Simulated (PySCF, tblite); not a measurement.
# CH₇BN₂O₄, a complex of two parts: infrared bands, NMR shifts, interaction energy, core binding energies and electronic excitations, part 2 of 4

tblite 0.8.0 and PySCF 2.14.0. Atoms count from 0, parts from 1. Earlier steps stand in the parts before.

## Step 5: Interaction energy: PBE0-D3(BJ)/def2-SVPD

The job: settings as JSON, then the geometry in Å.

```
{"job": {"kind": "inter", "xc": "PBE0", "basis": "def2-SVPD", "disp": "d3bj", "pairs": false}, "charge": 0, "multiplicity": 1, "parts": [{"atoms": "0-6", "charge": 0, "multiplicity": 1}, {"atoms": "7-14", "charge": 0, "multiplicity": 1}]}
O     -1.375743    -0.579638    -0.647970
B     -0.155395     0.014134    -0.481335
O      0.965898    -0.668711    -0.824355
O     -0.018071     1.286300    -0.016154
H     -2.115744    -0.005011    -0.430206
H      0.774411    -1.554888    -1.128746
H     -0.879137     1.662019     0.226203
N     -1.330681     3.120794    -1.895726
C     -2.533517     2.747658    -1.396762
N     -3.623412     3.197282    -2.078308
O     -2.644031     2.049189    -0.398004
H     -0.512918     2.669214    -1.507358
H     -1.253884     3.541327    -2.804101
H     -4.518717     3.070117    -1.639283
H     -3.541572     3.923873    -2.766553
```

Method: PBE0-D3(BJ)/def2-SVPD interaction energy, counterpoise and uncorrected, gas phase.

Output:

```text
part 1, own basis, geometry of the cluster
coarse grid: 6208 points
cycle   1  E = -251.8270108418  dE =  5.918e-01  |g| = 9.568e-01  |ddm| = 3.249e+00
cycle   2  E = -251.6612403248  dE =  1.658e-01  |g| = 1.348e+00  |ddm| = 1.969e+00
cycle   3  E = -251.9994991775  dE = -3.383e-01  |g| = 4.920e-02  |ddm| = 1.163e+00
cycle   4  E = -251.9997123317  dE = -2.132e-04  |g| = 3.677e-02  |ddm| = 6.580e-02
cycle   5  E = -251.9999494987  dE = -2.372e-04  |g| = 6.781e-03  |ddm| = 3.124e-02
cycle   6  E = -251.9999579309  dE = -8.432e-06  |g| = 9.144e-04  |ddm| = 6.000e-03
final grid: 60952 points
cycle   7  E = -252.0495285574  dE = -2.686e-05  |g| = 6.000e-03  |ddm| = 3.855e-02
cycle   8  E = -252.0495230829  dE =  5.475e-06  |g| = 8.173e-03  |ddm| = 1.054e-02
cycle   9  E = -252.0495349491  dE = -1.187e-05  |g| = 2.643e-04  |ddm| = 6.276e-03
cycle  10  E = -252.0495349552  dE = -6.082e-09  |g| = 2.214e-04  |ddm| = 4.617e-04
cycle  11  E = -252.0495349640  dE = -8.852e-09  |g| = 3.570e-05  |ddm| = 1.785e-04
cycle  12  E = -252.0495349643  dE = -2.659e-10  |g| = 6.760e-06  |ddm| = 4.861e-05
converged SCF energy = -252.0495349643

part 2, own basis, geometry of the cluster
coarse grid: 6776 points
cycle   1  E = -224.7103346202  dE =  6.984e-01  |g| = 8.274e-01  |ddm| = 3.362e+00
cycle   2  E = -224.2210035009  dE =  4.893e-01  |g| = 1.750e+00  |ddm| = 2.515e+00
cycle   3  E = -224.8453148898  dE = -6.243e-01  |g| = 1.998e-01  |ddm| = 1.922e+00
cycle   4  E = -224.8527018327  dE = -7.387e-03  |g| = 7.426e-02  |ddm| = 2.793e-01
cycle   5  E = -224.8538114863  dE = -1.110e-03  |g| = 6.609e-03  |ddm| = 8.881e-02
cycle   6  E = -224.8538195629  dE = -8.077e-06  |g| = 3.012e-03  |ddm| = 1.044e-02
final grid: 65888 points
cycle   7  E = -224.8801035750  dE = -1.921e-06  |g| = 1.221e-02  |ddm| = 6.360e-02
cycle   8  E = -224.8800270855  dE =  7.649e-05  |g| = 2.320e-02  |ddm| = 2.989e-02
cycle   9  E = -224.8801325451  dE = -1.055e-04  |g| = 1.683e-03  |ddm| = 1.913e-02
cycle  10  E = -224.8801330801  dE = -5.349e-07  |g| = 9.081e-05  |ddm| = 1.747e-03
cycle  11  E = -224.8801330824  dE = -2.348e-09  |g| = 4.106e-05  |ddm| = 3.350e-04
cycle  12  E = -224.8801330828  dE = -3.945e-10  |g| = 9.383e-06  |ddm| = 5.407e-05
converged SCF energy = -224.8801330828

part 1, own basis, relaxed alone
coarse grid: 6208 points
cycle   1  E = -251.8282507188  dE =  6.009e-01  |g| = 9.582e-01  |ddm| = 3.274e+00
cycle   2  E = -251.6667237673  dE =  1.615e-01  |g| = 1.340e+00  |ddm| = 1.901e+00
cycle   3  E = -252.0003550619  dE = -3.336e-01  |g| = 4.586e-02  |ddm| = 1.111e+00
cycle   4  E = -252.0005614831  dE = -2.064e-04  |g| = 3.263e-02  |ddm| = 5.880e-02
cycle   5  E = -252.0007455655  dE = -1.841e-04  |g| = 6.972e-03  |ddm| = 2.792e-02
cycle   6  E = -252.0007544546  dE = -8.889e-06  |g| = 8.606e-04  |ddm| = 5.875e-03
final grid: 60952 points
cycle   7  E = -252.0506981469  dE = -2.742e-05  |g| = 5.949e-03  |ddm| = 4.348e-02
cycle   8  E = -252.0506929370  dE =  5.210e-06  |g| = 8.065e-03  |ddm| = 1.081e-02
cycle   9  E = -252.0507044642  dE = -1.153e-05  |g| = 2.748e-04  |ddm| = 6.102e-03
cycle  10  E = -252.0507044723  dE = -8.090e-09  |g| = 2.158e-04  |ddm| = 4.716e-04
cycle  11  E = -252.0507044806  dE = -8.307e-09  |g| = 4.174e-05  |ddm| = 1.823e-04
cycle  12  E = -252.0507044810  dE = -3.586e-10  |g| = 6.853e-06  |ddm| = 5.053e-05
converged SCF energy = -252.0507044810

part 2, own basis, relaxed alone
coarse grid: 6776 points
cycle   1  E = -224.7149844032  dE =  6.874e-01  |g| = 8.178e-01  |ddm| = 3.396e+00
cycle   2  E = -224.2829365887  dE =  4.320e-01  |g| = 1.676e+00  |ddm| = 2.455e+00
cycle   3  E = -224.8454086023  dE = -5.625e-01  |g| = 1.970e-01  |ddm| = 1.717e+00
cycle   4  E = -224.8527415909  dE = -7.333e-03  |g| = 6.767e-02  |ddm| = 3.289e-01
cycle   5  E = -224.8536622799  dE = -9.207e-04  |g| = 7.033e-03  |ddm| = 9.490e-02
cycle   6  E = -224.8536719475  dE = -9.668e-06  |g| = 2.924e-03  |ddm| = 1.138e-02
final grid: 65888 points
cycle   7  E = -224.8805783017  dE = -1.751e-06  |g| = 1.229e-02  |ddm| = 5.489e-02
cycle   8  E = -224.8805015819  dE =  7.672e-05  |g| = 2.329e-02  |ddm| = 3.242e-02
cycle   9  E = -224.8806075623  dE = -1.060e-04  |g| = 1.577e-03  |ddm| = 2.065e-02
cycle  10  E = -224.8806080315  dE = -4.693e-07  |g| = 1.029e-04  |ddm| = 1.898e-03
cycle  11  E = -224.8806080344  dE = -2.807e-09  |g| = 3.957e-05  |ddm| = 3.065e-04
cycle  12  E = -224.8806080347  dE = -3.770e-10  |g| = 7.134e-06  |ddm| = 5.003e-05
converged SCF energy = -224.8806080347

cluster
final grid: 126840 points
cycle   1  E = -476.9536551714  dE = -1.702e-02  |g| = 4.520e-02  |ddm| = 2.905e+00
cycle   2  E = -476.9535629630  dE =  9.221e-05  |g| = 5.848e-02  |ddm| = 2.307e-01
cycle   3  E = -476.9542050276  dE = -6.421e-04  |g| = 1.517e-02  |ddm| = 7.669e-02
cycle   4  E = -476.9542463365  dE = -4.131e-05  |g| = 3.465e-03  |ddm| = 1.772e-02
cycle   5  E = -476.9542484252  dE = -2.089e-06  |g| = 1.810e-03  |ddm| = 5.868e-03
cycle   6  E = -476.9542490365  dE = -6.113e-07  |g| = 4.060e-04  |ddm| = 2.515e-03
cycle   7  E = -476.9542490680  dE = -3.150e-08  |g| = 1.021e-04  |ddm| = 5.596e-04
cycle   8  E = -476.9542490701  dE = -2.099e-09  |g| = 2.372e-05  |ddm| = 2.286e-04
cycle   9  E = -476.9542490702  dE = -9.379e-11  |g| = 1.092e-05  |ddm| = 5.081e-05
converged SCF energy = -476.9542490702

part 1 in the basis of the cluster
final grid: 126840 points
cycle   1  E = -252.0505035527  dE = -9.654e-04  |g| = 1.738e-03  |ddm| = 1.323e+00
cycle   2  E = -252.0505046848  dE = -1.132e-06  |g| = 4.415e-04  |ddm| = 5.915e-02
cycle   3  E = -252.0505046882  dE = -3.386e-09  |g| = 4.481e-04  |ddm| = 3.517e-03
cycle   4  E = -252.0505047242  dE = -3.600e-08  |g| = 6.578e-05  |ddm| = 4.530e-04
cycle   5  E = -252.0505047250  dE = -8.195e-10  |g| = 1.068e-05  |ddm| = 7.938e-05
converged SCF energy = -252.0505047250

part 2 in the basis of the cluster
final grid: 126840 points
cycle   1  E = -224.8814927188  dE = -1.361e-03  |g| = 2.957e-03  |ddm| = 2.318e+00
cycle   2  E = -224.8814961329  dE = -3.414e-06  |g| = 1.693e-03  |ddm| = 1.285e-01
cycle   3  E = -224.8814963921  dE = -2.592e-07  |g| = 1.270e-03  |ddm| = 8.204e-03
cycle   4  E = -224.8814966646  dE = -2.725e-07  |g| = 3.879e-04  |ddm| = 2.495e-03
cycle   5  E = -224.8814966942  dE = -2.954e-08  |g| = 7.689e-05  |ddm| = 5.414e-04
cycle   6  E = -224.8814966954  dE = -1.209e-09  |g| = 1.171e-05  |ddm| = 1.876e-04
cycle   7  E = -224.8814966954  dE = -2.348e-11  |g| = 5.651e-06  |ddm| = 2.569e-05
converged SCF energy = -224.8814966954

Interaction energy (kcal/mol)
  counterpoise      -15.841
  uncorrected       -17.305
  dispersion part    -1.881
  deformation         1.029
  binding           -14.813

Decomposition of the uncorrected value (kcal/mol)
  electrostatic     -24.166
  Pauli              19.793
  orbital           -11.051
  dispersion         -1.881

Charge of each part in the cluster: -0.028 0.028
```

It took 52 s on 1 thread of Arm Neoverse V2, shared host; peak memory 0.68 GiB.

Contacts at this geometry (a selection, picked against the atoms' radii; other short pairs can be missing):

| atoms | distance (Å) | kind (by distance and angle) | angle (°) |
| --- | --- | --- | --- |
| H6···O10 | 1.91 | hydrogen bond | 145 |
| H11···O3 | 2.09 | hydrogen bond | 139 |
| H4···O10 | 2.12 | hydrogen bond | 141 |

The decomposition goes in steps from the parts' own densities: electrostatics between them unchanged, then the rise on making their orbitals orthogonal (called Pauli here; it holds the exchange-correlation between the parts too, so it can be small or negative at long range), then orbital relaxation, then the dispersion term. Charges of the parts share the cluster's density out in proportion to the parts' own densities.

The SCF energies in the log hold no dispersion term; the tabulated energies do.

The parts:

| part | SMILES | deformation (kcal/mol) | HOMO alone (eV) | charge in the cluster (e) |
| --- | --- | --- | --- | --- |
| 1 | OB(O)O | 0.73 | -9.36 | -0.028 |
| 2 | NC(N)=O | 0.30 | -7.62 | 0.028 |

0.21 electrons are displaced on forming the cluster; the change lies nearest to O3, O10 about 16 % each; H6 10 %; O0 9 %; H4, H11 about 7 % each.

## Step 6: Core holes by ΔSCF: SCAN, X2C

Settings changed since step 5:

```diff
@@ -1,2 +1,2 @@
-{"job": {"kind": "inter", "xc": "PBE0", "basis": "def2-SVPD", "disp": "d3bj", "pairs": false}, "charge": 0, "multiplicity": 1, "parts": [{"atoms": "0-6", "charge": 0, "multiplicity": 1}, {"atoms": "7-14", "charge": 0, "multiplicity": 1}]}
+{"job": {"kind": "xps", "holes": 4}, "charge": 0, "multiplicity": 1, "parts": [{"atoms": "0-6", "charge": 0, "multiplicity": 1}, {"atoms": "7-14", "charge": 0, "multiplicity": 1}]}
 O     -1.375743    -0.579638    -0.647970
```

Level: delta-SCF UKS SCAN, pcX-2 on the ionised atom, pcseg-1 elsewhere, spin-free X2C.

Output:

```text
ground state, core basis on atom 0 (O), 178 functions
  cycle   1  E = -477.51043676  |g| = 1.31e+00
  cycle   2  E = -476.83653098  |g| = 2.28e+00
  cycle   3  E = -477.77909657  |g| = 4.61e-01
  cycle   4  E = -477.82214696  |g| = 8.72e-02
  cycle   5  E = -477.82327831  |g| = 3.43e-02
  cycle   6  E = -477.82352076  |g| = 7.48e-03
  cycle   7  E = -477.82352949  |g| = 3.94e-03
  cycle   8  E = -477.82353281  |g| = 1.20e-03
  cycle   9  E = -477.82353314  |g| = 2.87e-04
  E(ground) = -477.84824660 Eh
hole in O 1s of atom 0
  cycle   1  E = -457.23796655  |g| = 2.22e+00
  cycle   2  E = -456.51884380  |g| = 2.30e+00
  cycle   3  E = -457.90928081  |g| = 5.84e-01
  cycle   4  E = -457.97339955  |g| = 4.05e-01
  cycle   5  E = -458.03372596  |g| = 9.01e-02
  cycle   6  E = -458.03613322  |g| = 4.53e-02
  cycle   7  E = -458.03686283  |g| = 1.64e-02
  cycle   8  E = -458.03696541  |g| = 4.38e-03
  cycle   9  E = -458.03697457  |g| = 9.23e-04
  cycle  10  E = -458.03697400  |g| = 6.79e-04
  cycle  11  E = -458.03697402  |g| = 1.98e-04
  E(ion) = -458.06256020 Eh   <S^2> = 0.7607   hole on atom = 1.000   binding energy = 538.396 eV
ground state, core basis on atom 3 (O), 178 functions
  cycle   1  E = -477.82236641  |g| = 1.15e-01
  cycle   2  E = -477.82013197  |g| = 1.33e-01
  cycle   3  E = -477.82291862  |g| = 4.38e-02
  cycle   4  E = -477.82324994  |g| = 6.21e-03
  cycle   5  E = -477.82325691  |g| = 1.09e-03
  cycle   6  E = -477.82325603  |g| = 3.17e-04
  E(ground) = -477.84765306 Eh
hole in O 1s of atom 3
  cycle   1  E = -457.23750101  |g| = 2.22e+00
  cycle   2  E = -456.70564981  |g| = 2.23e+00
  cycle   3  E = -457.91671600  |g| = 5.88e-01
  cycle   4  E = -457.93924719  |g| = 5.12e-01
  cycle   5  E = -458.03562506  |g| = 1.25e-01
  cycle   6  E = -458.04103044  |g| = 5.04e-02
  cycle   7  E = -458.04190095  |g| = 1.24e-02
  cycle   8  E = -458.04196183  |g| = 3.97e-03
  cycle   9  E = -458.04196695  |g| = 2.19e-03
  cycle  10  E = -458.04196926  |g| = 5.20e-04
  cycle  11  E = -458.04197013  |g| = 1.50e-04
  E(ion) = -458.06676512 Eh   <S^2> = 0.7608   hole on atom = 1.000   binding energy = 538.265 eV
ground state, core basis on atom 7 (N), 178 functions
  cycle   1  E = -477.80645084  |g| = 9.63e-02
  cycle   2  E = -477.80490122  |g| = 1.12e-01
  cycle   3  E = -477.80699733  |g| = 3.22e-02
  cycle   4  E = -477.80717047  |g| = 1.10e-02
  cycle   5  E = -477.80719074  |g| = 1.77e-03
  cycle   6  E = -477.80719224  |g| = 5.75e-04
  cycle   7  E = -477.80719350  |g| = 9.46e-05
  E(ground) = -477.83282647 Eh
hole in N 1s of atom 7
  cycle   1  E = -462.18860307  |g| = 1.86e+00
  cycle   2  E = -458.67850090  |g| = 2.89e+00
  cycle   3  E = -462.49557939  |g| = 9.42e-01
  cycle   4  E = -462.78888077  |g| = 4.87e-01
  cycle   5  E = -462.84491635  |g| = 2.81e-01
  cycle   6  E = -462.87249024  |g| = 1.08e-01
  cycle   7  E = -462.87710064  |g| = 2.29e-02
  cycle   8  E = -462.87727692  |g| = 1.08e-02
  cycle   9  E = -462.87731739  |g| = 3.13e-03
  cycle  10  E = -462.87732144  |g| = 8.42e-04
  cycle  11  E = -462.87732192  |g| = 5.12e-04
  cycle  12  E = -462.87732177  |g| = 2.70e-04
  E(ion) = -462.90158636 Eh   <S^2> = 0.7635   hole on atom = 1.000   binding energy = 406.300 eV
ground state, core basis on atom 10 (O), 178 functions
  cycle   1  E = -477.82087784  |g| = 1.02e-01
  cycle   2  E = -477.81928267  |g| = 1.05e-01
  cycle   3  E = -477.82042651  |g| = 6.79e-02
  cycle   4  E = -477.82124625  |g| = 8.58e-03
  cycle   5  E = -477.82126430  |g| = 1.21e-03
  cycle   6  E = -477.82126450  |g| = 4.04e-04
  E(ground) = -477.84588149 Eh
hole in O 1s of atom 10
  cycle   1  E = -457.23830967  |g| = 2.23e+00
  cycle   2  E = -456.78655212  |g| = 2.20e+00
  cycle   3  E = -457.97084167  |g| = 5.05e-01
  cycle   4  E = -458.01151515  |g| = 3.40e-01
  cycle   5  E = -458.06219633  |g| = 5.58e-02
  cycle   6  E = -458.06302218  |g| = 3.08e-02
  cycle   7  E = -458.06340936  |g| = 1.15e-02
  cycle   8  E = -458.06346658  |g| = 3.37e-03
  cycle   9  E = -458.06347329  |g| = 9.02e-04
  cycle  10  E = -458.06347326  |g| = 6.09e-04
  cycle  11  E = -458.06347400  |g| = 2.27e-04
  E(ion) = -458.09006174 Eh   <S^2> = 0.7623   hole on atom = 1.000   binding energy = 537.583 eV

== part 1 alone, relaxed ==
ground state, core basis on atom 0 (O), 102 functions
  cycle   1  E = -252.33710268  |g| = 1.09e+00
  cycle   2  E = -252.04195869  |g| = 1.69e+00
  cycle   3  E = -252.54497804  |g| = 7.03e-02
  cycle   4  E = -252.54540130  |g| = 4.65e-02
  cycle   5  E = -252.54576024  |g| = 1.46e-02
  cycle   6  E = -252.54579294  |g| = 4.17e-03
  cycle   7  E = -252.54579582  |g| = 1.10e-03
  cycle   8  E = -252.54579697  |g| = 5.40e-04
  cycle   9  E = -252.54579591  |g| = 3.23e-05
  E(ground) = -252.55378947 Eh
hole in O 1s of atom 0
  cycle   1  E = -231.93178125  |g| = 2.21e+00
  cycle   2  E = -231.59970727  |g| = 2.12e+00
  cycle   3  E = -232.64414148  |g| = 4.89e-01
  cycle   4  E = -232.67053916  |g| = 3.71e-01
  cycle   5  E = -232.72026794  |g| = 3.15e-02
  cycle   6  E = -232.72058138  |g| = 1.34e-02
  cycle   7  E = -232.72063126  |g| = 7.13e-03
  cycle   8  E = -232.72065039  |g| = 1.38e-03
  cycle   9  E = -232.72065199  |g| = 4.02e-04
  E(ion) = -232.72984594 Eh   <S^2> = 0.7609   hole on atom = 1.000   binding energy = 539.437 eV
ground state, core basis on atom 3 (O), 102 functions
  cycle   1  E = -252.54498108  |g| = 1.09e-01
  cycle   2  E = -252.54337601  |g| = 1.14e-01
  cycle   3  E = -252.54528185  |g| = 4.69e-02
  cycle   4  E = -252.54566587  |g| = 6.18e-03
  cycle   5  E = -252.54567151  |g| = 9.95e-04
  cycle   6  E = -252.54567264  |g| = 7.84e-05
  E(ground) = -252.55407490 Eh
hole in O 1s of atom 3
  cycle   1  E = -231.93542858  |g| = 2.21e+00
  cycle   2  E = -231.65428809  |g| = 2.08e+00
  cycle   3  E = -232.66519246  |g| = 4.38e-01
  cycle   4  E = -232.68149202  |g| = 3.40e-01
  cycle   5  E = -232.72335872  |g| = 4.09e-02
  cycle   6  E = -232.72354715  |g| = 3.43e-02
  cycle   7  E = -232.72398645  |g| = 3.93e-03
  cycle   8  E = -232.72399238  |g| = 1.22e-03
  cycle   9  E = -232.72399353  |g| = 4.14e-04
  E(ion) = -232.73347474 Eh   <S^2> = 0.7607   hole on atom = 1.000   binding energy = 539.346 eV

== part 2 alone, relaxed ==
ground state, core basis on atom 0 (N), 107 functions
  cycle   1  E = -225.14620200  |g| = 8.30e-01
  cycle   2  E = -224.50088704  |g| = 1.91e+00
  cycle   3  E = -225.26176370  |g| = 3.37e-01
  cycle   4  E = -225.28509503  |g| = 8.43e-02
  cycle   5  E = -225.28637985  |g| = 2.04e-02
  cycle   6  E = -225.28646707  |g| = 7.07e-03
  cycle   7  E = -225.28647573  |g| = 2.37e-03
  cycle   8  E = -225.28647760  |g| = 4.62e-04
  E(ground) = -225.29821806 Eh
hole in N 1s of atom 0
  cycle   1  E = -209.68208060  |g| = 1.86e+00
  cycle   2  E = -208.89997935  |g| = 2.18e+00
  cycle   3  E = -210.16892969  |g| = 7.11e-01
  cycle   4  E = -210.22681661  |g| = 5.94e-01
  cycle   5  E = -210.35600267  |g| = 1.32e-01
  cycle   6  E = -210.36275913  |g| = 6.03e-02
  cycle   7  E = -210.36434702  |g| = 7.30e-03
  cycle   8  E = -210.36436907  |g| = 3.31e-03
  cycle   9  E = -210.36437452  |g| = 8.06e-04
  cycle  10  E = -210.36437550  |g| = 2.32e-04
  E(ion) = -210.37505394 Eh   <S^2> = 0.7639   hole on atom = 1.000   binding energy = 406.080 eV
ground state, core basis on atom 3 (O), 107 functions
  cycle   1  E = -225.30192677  |g| = 9.92e-02
  cycle   2  E = -225.30064537  |g| = 9.44e-02
  cycle   3  E = -225.30128485  |g| = 7.27e-02
  cycle   4  E = -225.30222662  |g| = 1.01e-02
  cycle   5  E = -225.30224746  |g| = 1.28e-03
  cycle   6  E = -225.30224735  |g| = 4.09e-04
  E(ground) = -225.31259666 Eh
hole in O 1s of atom 3
  cycle   1  E = -204.75214623  |g| = 2.22e+00
  cycle   2  E = -204.32691359  |g| = 2.18e+00
  cycle   3  E = -205.47942664  |g| = 4.99e-01
  cycle   4  E = -205.51749268  |g| = 3.40e-01
  cycle   5  E = -205.56916590  |g| = 5.09e-02
  cycle   6  E = -205.57000884  |g| = 2.10e-02
  cycle   7  E = -205.57020205  |g| = 2.98e-03
  cycle   8  E = -205.57020520  |g| = 1.70e-03
  cycle   9  E = -205.57020599  |g| = 1.20e-03
  cycle  10  E = -205.57020701  |g| = 1.89e-04
  E(ion) = -205.58265107 Eh   <S^2> = 0.7625   hole on atom = 1.000   binding energy = 536.879 eV
```

Wall time 64 s (1 thread of Arm Neoverse V2, shared host); peak memory 0.48 GiB.

Binding energies by hole, beside the orbital energy of the ground state; the difference holds orbital relaxation and, for a density functional, its self-interaction error:

| hole | stands for | environment | ΔSCF (eV) | −ε (eV) | ⟨S²⟩ |
| --- | --- | --- | --- | --- | --- |
| O1s on O0 | O0 | oxygen bonded to B, H | 538.40 | 516.1 | 0.761 |
| O1s on O3 | O3 | oxygen bonded to B, H | 538.27 | 516.2 | 0.761 |
| N1s on N7 | N7 | nitrogen bonded to C, 2 H | 406.30 | 386.9 | 0.763 |
| O1s on O10 | O10 | oxygen bonded to C | 537.58 | 516.1 | 0.762 |

What binding changes (parts relaxed alone, same level, their own basis):

| hole | alone (eV) | in the cluster | change (eV) |
| --- | --- | --- | --- |
| O1s on O0 | 539.44 | 538.40 | -1.04 |
| O1s on O3 | 539.35 | 538.27 | -1.08 |
| N1s on N7 | 406.08 | 406.30 | +0.22 |
| O1s on O10 | 536.88 | 537.58 | +0.70 |

(Continued in part 3 of 4.)
